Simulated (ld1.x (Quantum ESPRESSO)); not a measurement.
# A PAW potential for Eu, from input to tests, part 2 of 2

Task: generate the file, and judge it by its errors in other configurations, its logarithmic derivatives, its ghosts and its cutoff.

ld1.x (Quantum ESPRESSO) 7.5; PBEsol, scalar-relativistic. The steps go on from the part before.

### Step 3. Transferability test

Input file Eu.test.in:

```
 &input
   title='Eu', zed=63., rel=1, dft='PBESOL', iswitch=2,
   config='[Xe] 4f7 5d0 6s1.5 6p0'
 /
 &test
   file_pseudo='Eu.UPF', nconf=8,
   configts(1)='4f7 5s2 5p6 5d0 6s1.5 6p0',
   configts(2)='4f7 5s2 5p6 5d0 6s2 6p0',
   configts(3)='4f7 5s2 5p6 5d0 6s1 6p0',
   configts(4)='4f7 5s2 5p6 5d0 6s0 6p0',
   configts(5)='4f6 5s2 5p6 5d0 6s2 6p0',
   configts(6)='4f6 5s2 5p6 5d1 6s2 6p0',
   configts(7)='4f7 5s2 5p6 5d0 6s1 6p1',
   configts(8)='4f6 5s2 5p6 5d1 6s1 6p0'
 /
```

Run with:

```console
$ ld1.x < Eu.test.in > Eu.test.out
```

Eu.test.out, the pseudopotential blocks, each with the warnings that came before it:

```text
     ---------------------- Testing the pseudopotential ----------------------

     Eu
     scalar relativistic calculation

     atomic number is 63.00   valence charge is 17.00
     dft =SLA  PW   PSX  PSC   lsd =0 sic =0 latt =0  beta=0.20 tr2=1.0E-14
     mesh =1261 r(mesh) = 100.16965 xmin = -7.00 dx = 0.01250

     n l     nl             e AE (Ry)        e PS (Ry)    De AE-PS (Ry)
     4 3     4F   1( 7.00)       -0.41971       -0.41972        0.00001
     1 0     5S   1( 2.00)       -3.50467       -3.50467        0.00001
     2 1     5P   1( 6.00)       -1.96778       -1.96779        0.00001
     3 2     5D   1( 0.00)       -0.31120       -0.31121        0.00001
     2 0     6S   1( 1.50)       -0.44219       -0.44220        0.00001
     3 1     6P   1( 0.00)       -0.23297       -0.23298        0.00001

     eps = 8.6E-15  iter =  5

     Etot =  -21680.433479 Ry,  -10840.216739 Ha, -294977.324687 eV
     Etotps =  -634.282128 Ry,    -317.141064 Ha,   -8629.847983 eV

     Ekin =     370.127886 Ry,     185.063943 Ha,    5035.846437 eV
     Encl =    -701.810100 Ry,    -350.905050 Ha,   -9548.612847 eV
     Ehrt =     173.708999 Ry,      86.854499 Ha,    2363.431329 eV
     Ecxc =    -476.308913 Ry,    -238.154456 Ha,   -6480.512902 eV
     (Ecc =     -81.249557 Ry,     -40.624778 Ha,   -1105.456536 eV)

     ---------------------- End of pseudopotential test ----------------------

     ---------------------- Testing the pseudopotential ----------------------

     Eu
     [...]
     n l     nl             e AE (Ry)        e PS (Ry)    De AE-PS (Ry)
     4 3     4F   1( 7.00)       -0.20258       -0.20282        0.00024
     1 0     5S   1( 2.00)       -3.28520       -3.28522        0.00002
     2 1     5P   1( 6.00)       -1.74866       -1.74868        0.00002
     3 2     5D   1( 0.00)       -0.11575       -0.11583        0.00008
     2 0     6S   1( 2.00)       -0.26760       -0.26762        0.00002
     3 1     6P   1( 0.00)       -0.08668       -0.08669        0.00002

     eps = 6.0E-15  iter = 11

     Etot =  -21680.610364 Ry,  -10840.305182 Ha, -294979.731335 eV
     Etotps =  -634.459087 Ry,    -317.229544 Ha,   -8632.255641 eV
     dEtot_ae =      -0.176885 Ry
     dEtot_ps =      -0.176960 Ry,   Delta E=       0.000074 Ry

     [...]
     ---------------------- End of pseudopotential test ----------------------

     ---------------------- Testing the pseudopotential ----------------------

     Eu
     [...]
     n l     nl             e AE (Ry)        e PS (Ry)    De AE-PS (Ry)
     4 3     4F   1( 7.00)       -0.65801       -0.65779       -0.00022
     1 0     5S   1( 2.00)       -3.74567       -3.74570        0.00003
     2 1     5P   1( 6.00)       -2.20792       -2.20795        0.00003
     3 2     5D   1( 0.00)       -0.52492       -0.52503        0.00011
     2 0     6S   1( 1.00)       -0.62627       -0.62627        0.00000
     3 1     6P   1( 0.00)       -0.38991       -0.38990       -0.00000

     eps = 8.3E-15  iter = 12

     Etot =  -21680.166761 Ry,  -10840.083381 Ha, -294973.695806 eV
     Etotps =  -634.015308 Ry,    -317.007654 Ha,   -8626.217710 eV
     dEtot_ae =       0.266718 Ry
     dEtot_ps =       0.266820 Ry,   Delta E=      -0.000102 Ry

     [...]
     ---------------------- End of pseudopotential test ----------------------

     ---------------------- Testing the pseudopotential ----------------------

     Eu
     [...]
     n l     nl             e AE (Ry)        e PS (Ry)    De AE-PS (Ry)
     4 3     4F   1( 7.00)       -1.18888       -1.18833       -0.00056
     1 0     5S   1( 2.00)       -4.28282       -4.28300        0.00019
     2 1     5P   1( 6.00)       -2.74066       -2.74085        0.00019
     3 2     5D   1( 0.00)       -0.99657       -0.99809        0.00152
     2 0     6S   1( 0.00)       -1.01370       -1.01378        0.00008
     3 1     6P   1( 0.00)       -0.71589       -0.71592        0.00004

     eps = 7.2E-16  iter = 12

     Etot =  -21679.348672 Ry,  -10839.674336 Ha, -294962.565144 eV
     Etotps =  -633.196913 Ry,    -316.598456 Ha,   -8615.082879 eV
     dEtot_ae =       1.084806 Ry
     dEtot_ps =       1.085215 Ry,   Delta E=      -0.000409 Ry

     [...]
     ---------------------- End of pseudopotential test ----------------------

     ---------------------- Testing the pseudopotential ----------------------

     Eu
     [...]
     n l     nl             e AE (Ry)        e PS (Ry)    De AE-PS (Ry)
     4 3     4F   1( 6.00)       -1.25038       -1.25165        0.00127
     1 0     5S   1( 2.00)       -4.17896       -4.17377       -0.00519  !
     2 1     5P   1( 6.00)       -2.57792       -2.57250       -0.00541  !
     3 2     5D   1( 0.00)       -0.73415       -0.74274        0.00859  !
     2 0     6S   1( 2.00)       -0.74333       -0.74332       -0.00001
     3 1     6P   1( 0.00)       -0.46600       -0.46509       -0.00091

     eps = 3.0E-15  iter = 21

     Etot =  -21679.906150 Ry,  -10839.953075 Ha, -294970.150007 eV
     Etotps =  -633.756048 Ry,    -316.878024 Ha,   -8622.690310 eV
     dEtot_ae =       0.527329 Ry
     dEtot_ps =       0.526079 Ry,   Delta E=       0.001250 Ry

     [...]
     ---------------------- End of pseudopotential test ----------------------

     Warning: n=1, l=0 expected 0 nodes, found 1
     ---------------------- Testing the pseudopotential ----------------------

     Eu
     [...]
     n l     nl             e AE (Ry)        e PS (Ry)    De AE-PS (Ry)
     4 3     4F   1( 6.00)       -0.61735       -0.61086       -0.00649  !
     1 0     5S   1( 2.00)       -3.54614       -3.53179       -0.01435  !
     2 1     5P   1( 6.00)       -1.95827       -1.94522       -0.01305  !
     3 2     5D   1( 1.00)       -0.19552       -0.19206       -0.00346
     2 0     6S   1( 2.00)       -0.30007       -0.29828       -0.00179
     3 1     6P   1( 0.00)       -0.09677       -0.09622       -0.00056

     eps = 1.3E-15  iter = 17

     Etot =  -21680.359526 Ry,  -10840.179763 Ha, -294976.318511 eV
     Etotps =  -634.210102 Ry,    -317.105051 Ha,   -8628.868023 eV
     dEtot_ae =       0.073953 Ry
     dEtot_ps =       0.072026 Ry,   Delta E=       0.001927 Ry

     [...]
     ---------------------- End of pseudopotential test ----------------------

     ---------------------- Testing the pseudopotential ----------------------

     Eu
     [...]
     n l     nl             e AE (Ry)        e PS (Ry)    De AE-PS (Ry)
     4 3     4F   1( 7.00)       -0.29955       -0.29952       -0.00002
     1 0     5S   1( 2.00)       -3.38598       -3.38601        0.00004
     2 1     5P   1( 6.00)       -1.84825       -1.84829        0.00004
     3 2     5D   1( 0.00)       -0.18776       -0.18778        0.00003
     2 0     6S   1( 1.00)       -0.32070       -0.32071        0.00001
     3 1     6P   1( 1.00)       -0.13123       -0.13123        0.00001

     eps = 9.6E-15  iter = 15

     Etot =  -21680.425224 Ry,  -10840.212612 Ha, -294977.212378 eV
     Etotps =  -634.273876 Ry,    -317.136938 Ha,   -8629.735714 eV
     dEtot_ae =       0.008255 Ry
     dEtot_ps =       0.008252 Ry,   Delta E=       0.000003 Ry

     [...]
     ---------------------- End of pseudopotential test ----------------------

     Warning: n=4, l=3 expected 0 nodes, found 1
     ---------------------- Testing the pseudopotential ----------------------

     Eu
     [...]
     n l     nl             e AE (Ry)        e PS (Ry)    De AE-PS (Ry)
     4 3     4F   1( 6.00)       -1.07952       -1.06681       -0.01271  !
     1 0     5S   1( 2.00)       -4.00881       -3.98907       -0.01974  !
     2 1     5P   1( 6.00)       -2.42019       -2.40243       -0.01776  !
     3 2     5D   1( 1.00)       -0.62397       -0.61961       -0.00436
     2 0     6S   1( 1.00)       -0.67389       -0.67014       -0.00374
     3 1     6P   1( 0.00)       -0.41652       -0.41437       -0.00215

     eps = 7.9E-17  iter = 22

     Etot =  -21679.876025 Ry,  -10839.938012 Ha, -294969.740138 eV
     Etotps =  -633.729157 Ry,    -316.864579 Ha,   -8622.324433 eV
     dEtot_ae =       0.557454 Ry
     dEtot_ps =       0.552971 Ry,   Delta E=       0.004483 Ry

     [...]
     ---------------------- End of pseudopotential test ----------------------
```

The tests as a table, with energies relative to 4f7 5s2 5p6 5d0 6s1.5 6p0. A star marks tests that logged a warning.

```csv
valence configuration,charge,ΔE all-electron (eV),error AE − PS (meV)
4f7 5s2 5p6 5d0 6s2 6p0,0,-2.407,+1.0
4f7 5s2 5p6 5d0 6s1 6p0,+1,3.629,-1.4
4f7 5s2 5p6 5d0 6s0 6p0,+2,14.760,-5.6
4f6 5s2 5p6 5d0 6s2 6p0,+1,7.175,+17
4f6 5s2 5p6 5d1 6s2 6p0 *,0,1.006,+26
4f7 5s2 5p6 5d0 6s1 6p1,0,0.112,0.0
4f6 5s2 5p6 5d1 6s1 6p0 *,+1,7.585,+61
```

### Step 4. Logarithmic derivatives

Taken from the files of the generation run. The phase is arctan(r·u′/u) with u = r·R, unwrapped, with energies in Ry. A pole is an energy at which the radial function vanishes at the test radius. The pseudo phase is shifted by a multiple of π to meet the all-electron one at the reference energy. Levels narrower than the energy grid can be missing from the poles. The last column is the largest difference on the grid between −1 and +1 Ry.

```tsv
channel	radius (bohr)	reference (Ry)	poles AE	poles PS	window around the reference with phases within 0.05 rad (Ry)	largest difference near zero (rad)
s	3.96	-0.44	-3.51, 0.41, 4.34	-3.51, 0.40, 3.64	below 1.7	0.002
p	3.96	-0.23	-1.95, 1.16	-1.95, 1.16	below 2.7	0.000
d	3.96	-0.31	-0.06, 2.61	-0.07, 0.09	below 0.1	3.139
f	3.96	-0.42	-0.41, 1.72, 4.84	-0.41, 1.72, 4.85	the whole range	0.000
```

Phases (rad) along the scan:

| E (Ry) | d AE | d PS | f AE | f PS |
| --- | --- | --- | --- | --- |
| -6.00 | 1.465 | 1.464 | 1.469 | 1.469 |
| -5.48 | 1.460 | 1.458 | 1.465 | 1.465 |
| -4.96 | 1.454 | 1.452 | 1.459 | 1.459 |
| -4.44 | 1.447 | 1.444 | 1.453 | 1.453 |
| -3.92 | 1.439 | 1.435 | 1.446 | 1.446 |
| -3.40 | 1.428 | 1.424 | 1.437 | 1.437 |
| -2.88 | 1.414 | 1.409 | 1.427 | 1.427 |
| -2.36 | 1.396 | 1.389 | 1.413 | 1.413 |
| -1.84 | 1.368 | 1.359 | 1.394 | 1.394 |
| -1.32 | 1.319 | 1.308 | 1.367 | 1.367 |
| -0.80 | 1.185 | 1.171 | 1.320 | 1.320 |
| -0.28 | -1.079 | -1.080 | -1.865 | -1.865 |
| 0.24 | -1.759 | -4.898 | -2.121 | -2.121 |
| 0.76 | -2.173 | -5.157 | -3.693 | -3.693 |
| 1.28 | -4.083 | -5.946 | -4.554 | -4.554 |
| 1.80 | -4.549 | -7.221 | -4.733 | -4.733 |
| 2.32 | -4.671 | -7.561 | -4.868 | -4.868 |
| 2.84 | -4.741 | -7.681 | -5.254 | -5.252 |
| 3.36 | -4.808 | -7.742 | -7.393 | -7.388 |
| 3.88 | -4.917 | -7.779 | -7.717 | -7.716 |
| 4.40 | -5.359 | -7.805 | -7.808 | -7.807 |
| 4.92 | -7.383 | -7.825 | -7.862 | -7.860 |

### Step 5. Cutoff and ghost test in a Bessel basis

This step uses the generator's waves and projectors in a separate script. Basis: spherical Bessel functions vanishing at 20 bohr, q² up to the cutoff; potential fixed at the reference.

All-electron valence levels (Ry): 5s -3.5047, 6s -0.4422, 5p -1.9678, 6p -0.2330, 5d -0.3112, 4f -0.4197. The lowest levels of each channel (Ry) by cutoff; the last column sums, over occupied levels, occupation times the distance from the level at 400 Ry. A positive value at high cutoff is not a bound level.

| cutoff (Ry) | s #1 | s #2 | p #1 | p #2 | d #1 | f #1 | Σ f·Δε (mRy) |
| --- | --- | --- | --- | --- | --- | --- | --- |
| 8 | -3.4981 | -0.4253 | -1.9303 | -0.2183 | -0.3110 | 0.0143 | 3302.0 |
| 18 | -3.5046 | -0.4420 | -1.9675 | -0.2318 | -0.3112 | 0.0141 | 3039.6 |
| 35 | -3.5047 | -0.4422 | -1.9678 | -0.2330 | -0.3112 | -0.0926 | 2290.3 |
| 55 | -3.5047 | -0.4422 | -1.9678 | -0.2330 | -0.3112 | -0.4105 | 64.9 |
| 70 | -3.5047 | -0.4422 | -1.9678 | -0.2330 | -0.3112 | -0.4185 | 8.6 |
| 90 | -3.5047 | -0.4422 | -1.9678 | -0.2330 | -0.3112 | -0.4192 | 3.9 |
| 110 | -3.5047 | -0.4422 | -1.9678 | -0.2330 | -0.3112 | -0.4196 | 1.0 |
| 140 | -3.5047 | -0.4422 | -1.9678 | -0.2330 | -0.3112 | -0.4197 | 0.4 |
| 400 | -3.5047 | -0.4422 | -1.9678 | -0.2330 | -0.3112 | -0.4197 | 0.0 |

The sum stays within 10 mRy from 70 Ry and within 1 mRy from 110 Ry. The sum leaves out empty levels, which can need more. Ghost test: no level below the all-electron spectrum of its channel (s, p, d, f tested).

### Step 6. Results

The summary covers parts 1 to 2.

```
                                                quantity                                                                 value
               cutoffs for 10 and 1 mRy, occupied levels                                                      70 Ry and 110 Ry
                                            bound ghosts                                                            none found
                            largest test error (AE − PS)  +61 meV, for 4f6 5s2 5p6 5d1 6s1 6p0 (one of 2 tests with a warning)
largest phase difference near zero energy, channels read                                                             3.139 rad
         lowest eigenvalue of the overlap (Bessel basis)                                                             0.082 (p)
               density cutoff estimated by the generator                                                                497 Ry
```

By total energies transferability is fair: the largest error is 61 meV on 7.6 eV, for 4f6 5s2 5p6 5d1 6s1 6p0. By its cutoff, 70 Ry for the looser tolerance, it is of middling hardness. The slowest occupied level is 4f: taken alone it needs 90 Ry to come within 1 mRy, against 18 Ry for 6s. It is free of bound ghosts as far as tested. Of the channels read, d scatters worst near zero energy, by up to 3.14 rad. A step near π is an extra or missing state, not a misfit of shape. All of this concerns the isolated atom, not yet a solid.

The calculation behind this took 3.9 s of wall time on one thread of Arm Neoverse N1. The machine was shared, so the time is rough.
